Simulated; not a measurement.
# NSF3 (thiazyl trifluoride): BHLYP/def2-SVPD

What is the electronic atomisation energy of NSF3 (thiazyl trifluoride) at BHLYP/def2-SVPD? 

The calculation is run with an electronic-structure code.

50 further runs of the same task are left out: 8 that didn't finish, 42 set aside as unsound or not needed.

**1. The molecule**

NSF3 has 5 atoms, charge 0, and is taken as a singlet. As SMILES, `N#S(F)(F)F`. Geometry: relaxed at PBE0-D4/def2-TZVP.

Bond lengths: N1–S2 1.409 Å, S2–F3 1.555 Å, S2–F4 1.555 Å, S2–F5 1.555 Å. Angles: N1–S2–F3 122.6°, N1–S2–F4 122.6°, N1–S2–F5 122.6°, F3–S2–F4 93.7°, F3–S2–F5 93.7°, F4–S2–F5 93.7°.

**2. The energy at BHLYP/def2-SVPD**

Input file in.yaml:

```yaml
crystal:
  periodic: [false, false, false]
  atoms:
    - symbol: "N"
      position_ang: [-0.349630, -0.004150, 1.591380]
    - symbol: S
      position_ang: [-0.047340, -0.000560, 0.215490]
    - symbol: F
      position_ang: [1.023370, -0.939300, -0.408980]
    - symbol: F
      position_ang: [-1.108620, -0.317610, -0.875740]
    - symbol: F
      position_ang: [0.482210, 1.261610, -0.522150]
basis:
  gaussian:
    orbitals: def2-SVPD
hamiltonian:
  xc: {name: BHLYP}
accuracy: high
output: {orbitals: {seedname: orbitals}}
```

Launch:

```console
dft run in.yaml --threads 1 --pin off --max-ram 3480MiB --events-out events.jsonl --progress --plain --runs-dir runs
```

The log of the run:

```text
Warning: RAYON_NUM_THREADS=1 ignored (pool sized by the plan → 1); use --threads N
Functional definition: BHLYP
  name "BHLYP"
  parameter a = 0.5
  exchange = (1 - a)*b88_x + a*exact_x
  correlation = lyp_c
2313 factors; integrals over basis functions are off by at most 2.8e-9 eV
mean field evaluation 1: about -20447.9320 eV, gradient 6.7e1 eV
mean field evaluation 2: about -20435.2946 eV, gradient 1.0e2 eV
mean field evaluation 4: about -20456.1319 eV, gradient 3.5e0 eV
mean field evaluation 8: about -20456.8371 eV, gradient 2.9e-1 eV
mean field evaluation 16: about -20456.8376 eV, gradient 1.3e-4 eV
mean field -20456.83756418 eV, -751.7749143410 hartree, gradient 3.0e-8 eV, S^2 0.000000; 0 other end points of the search recorded, 0 dependent functions left out
reference -20456.83758900 eV, -751.7749152531 hartree; 25, 25 occupied and 91, 91 virtual orbitals, 2313 factors
Total energy: -20456.83758900 eV, -751.7749152531 hartree
```


**3. The F atom at the same level**

Input file input.yaml:

```yaml
crystal:
  periodic: [false, false, false]
  atoms:
    - {symbol: F, position_ang: [0.000000, 0.000000, 0.000000]}
basis:
  gaussian: {orbitals: def2-SVPD}
magnetization: {spin_polarized: true, initial_magnetization: 1}
hamiltonian: {xc: {name: BHLYP}}
accuracy: high
```

Run the same way, it converges to -99.62600 Eh (log not shown).

**4. The N atom**

Input file job.yaml:

```yaml
crystal:
  periodic: [false, false, false]
  atoms:
    - {symbol: N, position_ang: [0.000000, 0.000000, 0.000000]}
basis:
  gaussian:
    orbitals: def2-SVPD
magnetization:
  spin_polarized: true
  initial_magnetization: 3
hamiltonian:
  xc: {name: BHLYP}
accuracy: high
```

Run the same way, it converges to -54.52585 Eh (log not shown).

**5. The S atom, same level**

Input file in.yaml:

```yaml
crystal:
  periodic: [false, false, false]
  atoms:
    - {symbol: S, position_ang: [0.000000, 0.000000, 0.000000]}
basis:
  gaussian: {orbitals: def2-SVPD}
magnetization: {spin_polarized: true, initial_magnetization: 2}
hamiltonian: {xc: {name: BHLYP}}
accuracy: high
```

Run the same way, it converges to -397.99125 Eh (log not shown).

**6. Outcome**

At BHLYP/def2-SVPD:

| quantity | value |
| --- | --- |
| molecule: total energy | -751.77492 Eh |
| molecule: HOMO energy | -11.23 eV |
| molecule: LUMO energy | -0.49 eV |
| molecule: HOMO–LUMO gap | 10.74 eV |
| F atom: total energy | -99.62600 Eh |
| F atom: ⟨S²⟩ | 0.752 |
| N atom: total energy | -54.52585 Eh |
| N atom: ⟨S²⟩ | 3.755 |
| S atom: total energy | -397.99125 Eh |
| S atom: ⟨S²⟩ | 2.004 |
| electronic atomisation energy | 10.335 eV |

Taking the molecule apart into free atoms costs 10.34 eV (997 kJ/mol), before zero-point energy and without spin-orbit coupling.

Timing: 4 timed runs behind this needed 0.28 to 11 s of wall time each, on one thread of Arm Neoverse V2. The hosts were shared with other jobs. The program was a development build.
